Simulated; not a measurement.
# Mn: one candidate structure

Where does Mn go from the start given, N type (Pnma, No. 62)?

Computed with an electronic-structure code (DFT PBE, scalar-relativistic, plane waves, PAW, unless a step's input says otherwise).

## 1. The structure to begin with

The structure is orthorhombic, space group Pnma (No. 62). The conventional cell has a = 3.658 Å, b = 6.065 Å, c = 2.728 Å, α = 90.00°, β = 90.00°, γ = 90.00°. Mn (site symmetry m) is surrounded by 2 Mn at 1.93 Å.

Structure file:

```cif
data_structure
_symmetry_space_group_name_H-M 'Pnma'
_symmetry_Int_Tables_number 62
_cell_length_a 3.6584
_cell_length_b 6.0649
_cell_length_c 2.7278
_cell_angle_alpha 90.000
_cell_angle_beta 90.000
_cell_angle_gamma 90.000
_cell_volume 60.52
loop_
_atom_site_label
_atom_site_type_symbol
_atom_site_symmetry_multiplicity
_atom_site_Wyckoff_symbol
_atom_site_fract_x
_atom_site_fract_y
_atom_site_fract_z
_atom_site_occupancy
Mn1 Mn 4 c 0.02050 0.25000 0.63480 1
```

## 2. Quick check of gap, pressure and forces

input.yaml

```yaml
crystal:
  lattice:
    - [3.6583773754, 0.0, 0.0]
    - [0.0, 6.0649410563, 0.0]
    - [0.0, 0.0, 2.7277983336]
  atoms:
    - { symbol: Mn, position: [0.0205, 0.25, 0.6348], spin: 4.0 }
    - { symbol: Mn, position: [0.9795, 0.75, 0.3652], spin: 4.0 }
    - { symbol: Mn, position: [0.4795, 0.75, 0.1348], spin: 4.0 }
    - { symbol: Mn, position: [0.5205, 0.25, 0.8652], spin: 4.0 }
basis:
  ecutwfc: 420
kpoints:
  mp_grid: { grid: [6, 4, 6] }
hamiltonian:
  xc: pbe
scf:
  occupations: { method: gaussian, width: 0.1 }
  lower_state_search: "off"
output:
  forces: true
  stress: true
  eigenvalues: true
  populations: true
magnetization:
  spin_polarized: true
```

The log of the run (excerpt; [...] marks lines left out):

```text
[...]
SCF converged after 10 iterations
Magnetization: 6.3067 μB (33.1534 up, 26.8466 down)
Absolute magnetization: 6.3360 μB (∫|ρ↑−ρ↓|, with the PAW one-centre terms)
Spin contamination: 0.0593 ħ² per cell (⟨S²⟩ above its minimum at these occupations)
Per-site moments (μB) at R_I (Å): [(1.3251963574121126, 0.7978356056224927), (1.3251963574121128, 0.7978356056224927), (1.3251963574121128, 0.7978356056224927), (1.3251963574121128, 0.7978356056224927)]
Free energy (F): -15588.742089 eV
[...]
E sigma→0 (E₀):  -15588.732913 eV
Entropy (-TS):   -0.018352 eV (-4.588 meV/atom)
Fermi energy:    13.655448 eV
[...]
--- Forces (eV/Å), atoms counted from 1 ---
  atom   1  Mn     0.03868484     0.00000000    -2.05363283
  atom   2  Mn    -0.03868484     0.00000000     2.05363283
  atom   3  Mn    -0.03868484     0.00000000    -2.05363283
  atom   4  Mn     0.03868484     0.00000000     2.05363283
[...]
--- Stress (GPa, compression-positive) ---
       48.012448       0.000000       0.000000
        0.000000     -27.789618       0.000000
        0.000000       0.000000      -7.421177
  P = ⅓ Tr σ = 4.2672 GPa (42.672 kbar)
--- Band table (eV; the first three rows and the last of 96) ---
[...]
--- Löwdin populations: 4 sites ---
  site symbol       q [e]    m [muB]
     0     Mn     14.8372     1.5867
     1     Mn     14.8372     1.5867
     2     Mn     14.8372     1.5867
     3     Mn     14.8372     1.5867
  spilling = 0.010855 (of n_electrons = 60.000000)
```

It took 21 s on 1 thread of an x86-64 CPU, shared host; peak memory 0.54 GiB.

Per atom:

```tsv
atom	moment in the atom's sphere (μB)	Löwdin electrons
Mn1	1.33	14.84
Mn2	1.33	14.84
Mn3	1.33	14.84
Mn4	1.33	14.84
```

The Löwdin counts miss 0.65 of the 60 electrons, which the atomic orbitals do not span, so they are no charges.

Read-out: pressure 4.3 GPa, largest force 2.05 eV/Å, gap on this mesh none (metal). With stress or forces this large, a rough relaxation on a coarse mesh goes ahead of the careful one.

## 3. Rough relaxation on the coarse mesh

input.yaml

```yaml
crystal:
  lattice:
    - [3.6583773754, 0.0, 0.0]
    - [0.0, 6.0649410563, 0.0]
    - [0.0, 0.0, 2.7277983336]
  atoms:
    - { symbol: Mn, position: [0.0205, 0.25, 0.6348], spin: 1.46 }
    - { symbol: Mn, position: [0.9795, 0.75, 0.3652], spin: 1.46 }
    - { symbol: Mn, position: [0.4795, 0.75, 0.1348], spin: 1.46 }
    - { symbol: Mn, position: [0.5205, 0.25, 0.8652], spin: 1.46 }
basis:
  ecutwfc: 420
kpoints:
  mp_grid: { grid: [6, 4, 6] }
hamiltonian:
  xc: pbe
scf:
  occupations: { method: gaussian, width: 0.1 }
  lower_state_search: "off"
output:
  forces: true
  stress: true
  eigenvalues: true
  populations: true
magnetization:
  spin_polarized: true
relax:
  adjacent_minimum: "off"
  f_tol: 0.04
  max_steps: 70
  cell: { stress_tol: 0.4 }
```

The log of the run:

```text
Warning: RAYON_NUM_THREADS=1 ignored (pool sized by the plan → 1); use --threads N
Engine: dft, x86_64-unknown-linux-gnu
Pseudopotentials: kind: paw
Pseudopotential: Mn, paw, valence charge 15, recommended cutoff 420 eV (normal), Mn.paw
Functional definition: PBE
  parameter kappa = 0.804
  parameter beta = 0.06672455060314922
  exchange = pbe_x(kappa = kappa, mu = beta*pi^2/3)
  correlation = pbe_c(beta = beta)
Crystal: 4 atoms, lattice volume = 60.524 Å³
Basis set: ecut = 420 eV, 1161 PW (Γ), exchange–correlation on 50×90×40 points (8 copies of the dense FFT grid, shifted against one another)
Bands: 40, of which v1, the nominal top of the filled ones, is band 30 counted from 1 (29 counted from 0)
Symmetry: 8 space group operations
Space group: Pnma (ITA 62), of the structure as read, at distance tolerance 3.9e-5 Å
Magnetic group: BNS 62.441 (UNI 539), of the structure as read, at distance tolerance 3.9e-5 Å
k-points: 48 of 144
Non-local potential: Mn, projectors of the file, l = 0: 3, l = 1: 2, l = 2: 3, l = 3: 1
PAW form: soft (Blöchl's): semilocal exchange-correlation on the pseudo side does not see the compensation charge
PAW one-centre angular grid: Mn, 590 points (default); XC on 64 Gauss nodes
Initial density: superposition of atomic densities (chi_scale 0.1, normalization cell)
Starting moments: Σ|m| = 5.84 μB on 4 of 4 sites
Initial wavefunctions: pseudopotential atomic-orbital guess
Functional: x = pbe(κ = 0.804, μ = 0.2195149727645171), c = pbe(β = 0.06672455060314922)
SCF iter   1: F=—  HF=-15589.154693 eV  |F-HF|=—  |Δ(HF+E_count)|=         —  Δρ=4.58e-2 (↑3.60e-2 ↓4.58e-2)  dr2=2.52e0  dr2_m=4.95e-1  M=5.597 μB ∫|m|=5.597 μB  β_m=0.30  ethr=3.10e-3  ⟨swp⟩=3.6  Hψ=11479  notcnv=0
preconditioner: auto → Kerker (q_TF=auto, 2.724 Å⁻¹)  [metal: Δε(μ)=0.021 eV  Ē_g=4.197 eV  σ=0.100 eV  W_gap=0.12  n_scr=20 (ndim 8)  ℏωp=25.3 eV  f_vac=0.000  D(μ)=6.34/eV (n_scr^D=86)]
spin=Collinear: Kerker preconditioning applied to the charge; magnetization (m = ρ↑ − ρ↓) channel mixes plain (no charge-response kernel on spin).
SCF iter   2: F=—  HF=-15588.967868 eV  |F-HF|=—  |Δ(HF+E_count)|=   1.87e-1  Δρ=3.39e-2 (↑2.82e-2 ↓3.39e-2)  dr2=1.42e0  dr2_m=2.96e-1  M=5.656 μB ∫|m|=5.657 μB  β_m=1.00  ethr=3.10e-3  ⟨swp⟩=2.0  Hψ=5282  notcnv=0  defer=197
SCF iter   3: F=—  HF=-15588.592762 eV  |F-HF|=—  |Δ(HF+E_count)|=   3.75e-1  Δρ=1.02e-2 (↑9.05e-3 ↓1.02e-2)  dr2=1.06e-1  dr2_m=1.89e-2  M=5.789 μB ∫|m|=5.802 μB  β_m=1.00  ethr=2.36e-3  ⟨swp⟩=2.1  Hψ=5663  notcnv=0  defer=197
SCF iter   4: F=—  HF=-15588.608633 eV  |F-HF|=—  |Δ(HF+E_count)|=   1.59e-2  Δρ=7.04e-3 (↑7.04e-3 ↓4.89e-3)  dr2=2.14e-2  dr2_m=1.14e-2  M=5.932 μB ∫|m|=5.951 μB  β_m=1.00  ethr=1.77e-4  ⟨swp⟩=2.2  Hψ=7022  notcnv=0  defer=206
SCF iter   5: F=—  HF=-15588.651312 eV  |F-HF|=—  |Δ(HF+E_count)|=   4.27e-2  Δρ=4.18e-3 (↑4.18e-3 ↓3.15e-3)  dr2=9.85e-3  dr2_m=3.57e-3  M=6.018 μB ∫|m|=6.040 μB  β_m=1.00  ethr=3.56e-5  ⟨swp⟩=2.2  Hψ=5358  notcnv=0  defer=206
SCF iter   6: F=—  HF=-15588.686050 eV  |F-HF|=—  |Δ(HF+E_count)|=   3.47e-2  Δρ=2.36e-3 (↑1.26e-3 ↓2.36e-3)  dr2=1.48e-3  dr2_m=1.17e-3  M=6.071 μB ∫|m|=6.095 μB  β_m=0.30  ethr=1.64e-5  ⟨swp⟩=2.0  Hψ=7225  notcnv=0  defer=206
Mixer restart at iter 6: flushing history
spin-set hold released at iteration 6 (site moments contracting): the magnetisation degrees of freedom join the quasi-Newton model from the next iteration; the mixer history was flushed
SCF iter   7: F=—  HF=-15588.710832 eV  |F-HF|=—  |Δ(HF+E_count)|=   2.48e-2  Δρ=2.59e-3 (↑2.07e-3 ↓2.59e-3)  dr2=4.89e-4  dr2_m=2.80e-3  M=6.112 μB ∫|m|=6.136 μB  β_m=0.58  ethr=2.47e-6  ⟨swp⟩=2.3  Hψ=6257  notcnv=0  defer=206
SCF iter   8: F=—  HF=-15588.741082 eV  |F-HF|=—  |Δ(HF+E_count)|=   3.03e-2  Δρ=2.32e-3 (↑1.93e-3 ↓2.32e-3)  dr2=1.04e-4  dr2_m=2.48e-3  M=6.243 μB ∫|m|=6.269 μB  β_m=0.82  ethr=8.14e-7  ⟨swp⟩=2.1  Hψ=7302  notcnv=0  defer=206
SCF iter   9: F=—  HF=-15588.742435 eV  |F-HF|=—  |Δ(HF+E_count)|=   1.35e-3  Δρ=1.86e-3 (↑1.86e-3 ↓2.94e-4)  dr2=1.50e-3  dr2_m=4.71e-4  M=6.299 μB ∫|m|=6.327 μB  β_m=0.72  ethr=1.73e-7  ⟨swp⟩=2.3  Hψ=6903  notcnv=0  defer=206
SCF iter  10: F=—  HF=-15588.742082 eV  |F-HF|=—  |Δ(HF+E_count)|=   3.53e-4  Δρ=2.60e-4 (↑1.03e-4 ↓2.60e-4)  dr2=2.29e-5  dr2_m=1.22e-5  M=6.303 μB ∫|m|=6.331 μB  β_m=0.84  ethr=1.73e-7  ⟨swp⟩=2.1  Hψ=6613  notcnv=0  defer=206
SCF iter  11: F=—  HF=-15588.742089 eV  |F-HF|=—  |Δ(HF+E_count)|=   7.60e-6  Δρ=6.75e-5 (↑5.69e-5 ↓6.75e-5)  dr2=3.43e-6  dr2_m=9.26e-7  M=6.306 μB ∫|m|=6.335 μB  β_m=0.92  ethr=3.81e-8  ⟨swp⟩=2.1  Hψ=4867  notcnv=0  defer=206
SCF iter  12: F=—  HF=-15588.742089 eV  |F-HF|=—  |Δ(HF+E_count)|=   5.96e-8  Δρ=1.63e-5 (↑1.63e-5 ↓7.34e-6)  dr2=2.10e-7  dr2_m=2.48e-8  M=6.307 μB ∫|m|=6.336 μB  β_m=0.96  ethr=5.71e-9  ⟨swp⟩=2.4  Hψ=5843  notcnv=0  defer=206
SCF iter  13: F=-15588.742089 eV  HF=-15588.742089 eV  |F-HF|=6.38e-8  |Δ(HF+E_count)|=   1.83e-8  Δρ=8.37e-6 (↑8.37e-6 ↓4.67e-6)  dr2=7.89e-8  dr2_m=3.81e-9  M=6.307 μB ∫|m|=6.336 μB  ethr=1.67e-10  ⟨swp⟩=8.5  Hψ=12751  notcnv=0
SCF 1 converged in 13 iterations: F = -15588.742089 eV  dr2 = 7.89e-8
relax step   1: F+E_penalty+E_count = -15588.74208913 eV  Δ(F+E_penalty+E_count) = +0.000e0 eV  max|allowed force component| = 2.054e0 eV/Å  Δτ_max = 0.0000 Å  P = +4.267 GPa  Ω = 60.524 Å³  (13 SCF iters, dr2 threshold 1.00e-7 eV, accepted)
[... from here on, the SCF cycles and remarks between the steps are left out ...]
relax step   2: F+E_penalty+E_count = -15589.94303070 eV  Δ(F+E_penalty+E_count) = -1.201e0 eV  max|allowed force component| = 1.087e0 eV/Å  Δτ_max = 0.0381 Å  P = -2.486 GPa  Ω = 58.274 Å³  energy of the carried Pulay correction = +6.625e-4 eV  (8 SCF iters, dr2 threshold 4.00e-7 eV, accepted)
relax step   3: F+E_penalty+E_count = -15590.78501761 eV  Δ(F+E_penalty+E_count) = -8.420e-1 eV  max|allowed force component| = 7.821e-1 eV/Å  Δτ_max = 0.0289 Å  P = -6.786 GPa  Ω = 55.594 Å³  energy of the carried Pulay correction = +1.485e-3 eV  (10 SCF iters, dr2 threshold 4.00e-7 eV, accepted)
relax step   4: F+E_penalty+E_count = -15591.61904684 eV  Δ(F+E_penalty+E_count) = -8.340e-1 eV  max|allowed force component| = 1.245e0 eV/Å  Δτ_max = 0.0326 Å  P = -9.594 GPa  Ω = 52.594 Å³  energy of the carried Pulay correction = +2.453e-3 eV  (15 SCF iters, dr2 threshold 4.00e-7 eV, accepted)
relax step   5: F+E_penalty+E_count = -15592.34024164 eV  Δ(F+E_penalty+E_count) = -7.212e-1 eV  max|allowed force component| = 5.310e-1 eV/Å  Δτ_max = 0.0443 Å  P = -6.611 GPa  Ω = 49.377 Å³  energy of the carried Pulay correction = +3.548e-3 eV  (11 SCF iters, dr2 threshold 4.00e-7 eV, accepted)
relax step   6: F+E_penalty+E_count = -15592.95503899 eV  Δ(F+E_penalty+E_count) = -6.148e-1 eV  max|allowed force component| = 8.968e-1 eV/Å  Δτ_max = 0.0697 Å  P = -0.421 GPa  Ω = 46.441 Å³  energy of the carried Pulay correction = +4.607e-3 eV  (12 SCF iters, dr2 threshold 4.00e-7 eV, accepted)
relax step   7: F+E_penalty+E_count = -15593.87926844 eV  Δ(F+E_penalty+E_count) = -9.242e-1 eV  max|allowed force component| = 1.132e0 eV/Å  Δτ_max = 0.1312 Å  P = +5.588 GPa  Ω = 44.055 Å³  energy of the carried Pulay correction = +5.511e-3 eV  (12 SCF iters, dr2 threshold 4.00e-7 eV, accepted)
relax step   8: F+E_penalty+E_count = -15594.57470987 eV  Δ(F+E_penalty+E_count) = -6.954e-1 eV  max|allowed force component| = 4.769e-1 eV/Å  Δτ_max = 0.1393 Å  P = +14.846 GPa  Ω = 41.781 Å³  energy of the carried Pulay correction = +6.412e-3 eV  (14 SCF iters, dr2 threshold 4.00e-7 eV, accepted)
relax step   9: F+E_penalty+E_count = -15594.76545019 eV  Δ(F+E_penalty+E_count) = -1.907e-1 eV  max|allowed force component| = 8.725e-1 eV/Å  Δτ_max = 0.1580 Å  P = -10.364 GPa  Ω = 45.046 Å³  energy of the carried Pulay correction = +5.131e-3 eV  (12 SCF iters, dr2 threshold 4.00e-7 eV, accepted)
relax step  10: F+E_penalty+E_count = -15595.07098263 eV  Δ(F+E_penalty+E_count) = -3.055e-1 eV  max|allowed force component| = 1.589e-1 eV/Å  Δτ_max = 0.2000 Å  P = -3.687 GPa  Ω = 43.422 Å³  energy of the carried Pulay correction = +5.758e-3 eV  (12 SCF iters, dr2 threshold 4.00e-7 eV, accepted)
relax step  11: F+E_penalty+E_count = -15595.13756438 eV  Δ(F+E_penalty+E_count) = -6.658e-2 eV  max|allowed force component| = 2.460e-2 eV/Å  Δτ_max = 0.0602 Å  P = -0.565 GPa  Ω = 42.808 Å³  energy of the carried Pulay correction = +6.000e-3 eV  (11 SCF iters, dr2 threshold 4.00e-7 eV, accepted)
relax step  12: F+E_penalty+E_count = -15595.14163318 eV  Δ(F+E_penalty+E_count) = -4.069e-3 eV  max|allowed force component| = 9.921e-3 eV/Å  Δτ_max = 0.0082 Å  P = -0.321 GPa  Ω = 42.781 Å³  energy of the carried Pulay correction = +6.011e-3 eV  (9 SCF iters, dr2 threshold 4.00e-7 eV, accepted)
relax step  13: F+E_penalty+E_count = -15595.14187375 eV  Δ(F+E_penalty+E_count) = -2.406e-4 eV  max|allowed force component| = 1.208e-2 eV/Å  Δτ_max = 0.0054 Å  P = +0.085 GPa  Ω = 42.720 Å³  energy of the carried Pulay correction = +6.035e-3 eV  (9 SCF iters, dr2 threshold 4.00e-7 eV, accepted)
relax step  14: F+E_penalty+E_count = -15595.15866508 eV  Δ(F+E_penalty+E_count) = -1.679e-2 eV  max|allowed force component| = 1.223e-2 eV/Å  Δτ_max = 0.0000 Å  P = +0.854 GPa  Ω = 42.720 Å³  stress off target by 2.32e0 GPa  SCF on the basis re-selected at this cell (its energy is not comparable with the rows above)  (6 SCF iters)
relax step  15: F+E_penalty+E_count = -15595.16019734 eV  Δ(F+E_penalty+E_count) = -1.532e-3 eV  max|allowed force component| = 4.294e-3 eV/Å  Δτ_max = 0.0018 Å  P = -0.177 GPa  Ω = 42.875 Å³  energy of the carried Pulay correction = -4.276e-5 eV  (9 SCF iters, dr2 threshold 4.00e-7 eV, accepted)
relax step  16: F+E_penalty+E_count = -15595.16023042 eV  Δ(F+E_penalty+E_count) = -3.308e-5 eV  max|allowed force component| = 4.290e-3 eV/Å  Δτ_max = 0.0000 Å  P = -0.176 GPa  Ω = 42.875 Å³  stress off target by 2.47e-1 GPa  SCF on the basis re-selected at this cell (its energy is not comparable with the rows above)  (2 SCF iters)
basis re-selected at this cell: Δ(F+E_penalty+E_count) = -3.308e-5 eV, ΔP = +0.001 GPa vs the last step (what re-selecting the basis moved, of the pressure what is left beyond the Pulay correction that the steps carried, after the strain that the cell walked since its last selection, with what the two solves' SCF thresholds leave and, on support functions, any second-order correction that the steps lacked; it is no measure of the basis error at this ecutwfc). This SCF's stress stands 2.47e-1 GPa from its target on what of the cell is left free (relax.cell.stress_tol is 4.00e-1 GPa) and its largest allowed force component is 4.29e-3 eV/Å (relax.f_tol is 4.00e-2 eV/Å): within both
SCF converged after 2 iterations
Magnetization: -0.0000 μB (30.0000 up, 30.0000 down)
Absolute magnetization: 0.0000 μB (∫|ρ↑−ρ↓|, with the PAW one-centre terms)
Spin contamination: 0.0000 ħ² per cell (⟨S²⟩ above its minimum at these occupations)
Per-site moments (μB) at R_I (Å): [(-4.035031463466303e-6, 1.0188146733259653), (-4.035031463660664e-6, 1.0188146733259653), (-4.035031463698483e-6, 1.0188146733259653), (-4.03503146345402e-6, 1.0188146733259653)]
Free energy (F): -15595.160230 eV
Harris-Foulkes:  -15595.160230 eV  (|F-HF|=1.98e-9)
Internal energy: -15595.136008 eV  (E = F + TS)
E sigma→0 (E₀):  -15595.148119 eV
Entropy (-TS):   -0.024223 eV (-6.056 meV/atom)
Fermi energy:    20.240428 eV
--- Per-component energies (eV) ---
  E_band       = -626.177998
  E_kinetic    = 1234.361450
  E_local      = -6235.560821  (includes V_loc(G=0)·N_el)
  E_nonlocal   = 944.845265
  E_hartree    = 2597.136640
  E_xc         = -463.601007
  E_vxc        = -594.178922  (∫ρ·V_xc dr)
  E_paw        = -5184.344787  (= ΣΔE_a)
  E_vpaw       = -1169.916353  (= ΣTr[D̂ρ^β])
  E_aug_tail   = -0.000035  (compensation charges beyond the density's cutoff)
  E_ewald      = -8487.972714
  E_smearing   = -0.024223  (= −TS)
  E_closure    = 0.000000  (closes the sum)
  Σ components = -15595.160230   (vs F -15595.160230, Δ=0.00e0)
--- Forces (eV/Å), atoms counted from 1 ---
  atom   1  Mn     0.00429021     0.00000000    -0.00024575
  atom   2  Mn    -0.00429021     0.00000000     0.00024575
  atom   3  Mn    -0.00429021     0.00000000    -0.00024575
  atom   4  Mn     0.00429021     0.00000000     0.00024575
  max |Σ_I F_I| component: 8.67e-19 eV/Å
--- Stress (GPa, compression-positive) ---
       -0.192148       0.000000       0.000000
        0.000000      -0.246707       0.000000
        0.000000       0.000000      -0.090314
  P = ⅓ Tr σ = -0.1764 GPa (-1.764 kbar)
--- Band table (eV; the first three rows and the last of 96) ---
  k-point 0 ↑: bands = ["-58.9192", "-58.7627", "-58.7585", "-58.7092", "-27.9838", "-27.9030", "-27.7745", "-27.6387", "-27.4780", "-27.3814", "-27.3103", "-27.3062", "-27.3005", "-27.2084", "-27.2033", "-27.2011", "12.0115", "15.7878", "16.1760", "16.3284", "16.5219", "18.9061", "19.1059", "19.2432", "19.2958", "19.3091", "19.3099", "19.7705", "19.7709", "19.8180", "20.3141", "20.3344", "20.8902", "21.8634", "21.8891", "22.1069", "22.2258", "22.3143", "23.8349", "25.9656"]
[... 3 lines left out ...]
--- Relaxed structure (14 steps of the walk, 14 accepted, 2 SCFs on fresh bases) ---
  F+E_penalty+E_count = -15595.16023042 eV   max|allowed force component| = 4.290e-3 eV/Å   (the final SCF, on the basis selected at the relaxed cell)
  cell:  # Å, volume = 42.8748 Å³
    - [4.291706446388009, 0.0, 0.0]
    - [0.0, 4.029831579068163, 0.0]
    - [0.0, 0.0, 2.4790489222996888]
  atoms:
    - { symbol: Mn, position: [0.16730110765500542, 0.25, 0.5000228818468669] }
    - { symbol: Mn, position: [0.8326988923449945, 0.7500000000000001, 0.49997711815313306] }
    - { symbol: Mn, position: [0.33269889234499456, 0.7500000000000001, 2.2881846866906377e-5] }
    - { symbol: Mn, position: [0.6673011076550054, 0.25, 0.9999771181531331] }
--- Löwdin populations: 4 sites ---
  site symbol       q [e]    m [muB]
     0     Mn     14.8421    -0.0000
     1     Mn     14.8421    -0.0000
     2     Mn     14.8421    -0.0000
     3     Mn     14.8421    -0.0000
  spilling = 0.010523 (of n_electrons = 60.000000)
```

Wall time 5.5 min (1 thread of an x86-64 CPU, shared host); peak memory 0.58 GiB.

Step by step:

| step | E - E(step 1) (eV/cell) | largest force component (eV/Å) | pressure (GPa) | volume (Å³) |
| --- | --- | --- | --- | --- |
| 1 | 0.0000 | 2.0536 | 4.27 | 60.52 |
| 2 | -1.2009 | 1.0867 | -2.49 | 58.27 |
| 3 | -2.0429 | 0.7821 | -6.79 | 55.59 |
| 4 | -2.8770 | 1.2455 | -9.59 | 52.59 |
| 5 | -3.5982 | 0.5310 | -6.61 | 49.38 |
| 6 | -4.2129 | 0.8968 | -0.42 | 46.44 |
| 7 | -5.1372 | 1.1316 | 5.59 | 44.05 |
| 8 | -5.8326 | 0.4769 | 14.85 | 41.78 |
| 9 | -6.0234 | 0.8725 | -10.36 | 45.05 |
| 10 | -6.3289 | 0.1589 | -3.69 | 43.42 |
| 11 | -6.3955 | 0.0246 | -0.57 | 42.81 |
| 12 | -6.3995 | 0.0099 | -0.32 | 42.78 |
| 13 | -6.3998 | 0.0121 | 0.08 | 42.72 |
| 14 | -6.4166 | 0.0122 | 0.85 | 42.72 |
| 15 | -6.4181 | 0.0043 | -0.18 | 42.87 |
| 16 | -6.4181 | 0.0043 | -0.18 | 42.87 |

Step 1 is the start. Steps 14, 16 each repeat the geometry before them on a plane-wave basis chosen anew, so the energy can jump there without any move.

|  | before | after | change |
| --- | --- | --- | --- |
| a (Å) | 3.658 | 4.292 | +17.3 % |
| b (Å) | 6.065 | 4.030 | -33.6 % |
| c (Å) | 2.728 | 2.479 | -9.1 % |
| volume (Å³/atom) | 15.13 | 10.72 | -29.2 % |
| shortest distance (Å) | 1.934 | 2.470 | +27.7 % |
| space group (0.01 Å) | Pnma | P6_3/mmc | changed |

Per atom:

```tsv
atom	Löwdin electrons
Mn1	14.84
Mn2	14.84
Mn3	14.84
Mn4	14.84
```

The Löwdin counts miss 0.63 of the 60 electrons, which the atomic orbitals do not span, so they are no charges.

(Part 1 of 2 ends here.)
